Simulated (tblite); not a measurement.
# C8H15P: the cost of one run

Programs: tblite 0.8.0 and PySCF 2.14.0, with density-fitted response routines of our own. Each step states its level of theory. These are calculated values for one molecule in the gas phase, unless marked as measured. Atoms count from 0, in the outputs and in this text.

## 1. The molecule as given

24 atoms, charge 0, multiplicity 1; geometry from: force field or distance geometry start.

Bonds of the start (Å): C0–C1 1.50, C1–C2 1.49, C1–C3 1.52, C3–C4 1.33, C4–P5 1.84, P5–C6 1.83, C6–C7 1.53, C6–C8 1.50, P5–C3 1.83, C0–H9 1.14, C0–H10 1.10, C0–H11 1.10, C1–H12 1.11, C2–H13 1.12, C2–H14 1.09, C2–H15 1.13, C4–H16 1.11, C6–H17 1.13, C7–H18 1.12, C7–H19 1.09, C7–H20 1.10, C8–H21 1.13, C8–H22 1.10, C8–H23 1.10.

## 2. Relaxing the molecule with GFN2-xTB

The job: settings as JSON, then the geometry in Å.

```
{"job": {"kind": "relax", "xc": "GFN2-xTB", "basis": "xTB"}, "charge": 0, "multiplicity": 1}
C     -2.177900    -1.173200     0.245500
C     -2.222800     0.101100    -0.551800
C     -3.198200     1.111900    -0.054600
C     -0.854900     0.719100    -0.763800
C     -0.159600     1.846700    -0.671500
P      0.886900     0.450800    -1.266300
C      2.172300    -0.021800    -0.048000
C      3.530900     0.148400    -0.733900
C      2.089100    -1.432700     0.465900
H     -3.210600    -1.636000     0.138400
H     -1.462000    -1.878300    -0.200900
H     -1.984900    -1.046100     1.321600
H     -2.565800    -0.183000    -1.569000
H     -4.218400     0.817000    -0.411200
H     -3.228100     1.269300     1.023800
H     -2.997300     2.127300    -0.498300
H     -0.106000     2.932300    -0.446000
H      2.218400     0.660900     0.845900
H      3.493700     1.157600    -1.222500
H      4.376800     0.003500    -0.054200
H      3.554600    -0.645400    -1.497400
H      1.343400    -1.466600     1.312900
H      1.650400    -2.025900    -0.346000
H      3.058400    -1.817000     0.822400
```

Run with:

```bash
> OMP_NUM_THREADS=1 python probes_run.py task.json out
```

The driver reads the jobs from task.json and runs them one after another.

Q: Estimate the wall time of this first job on 1 thread of Arm Neoverse V1, shared host.

About 1.4 s.
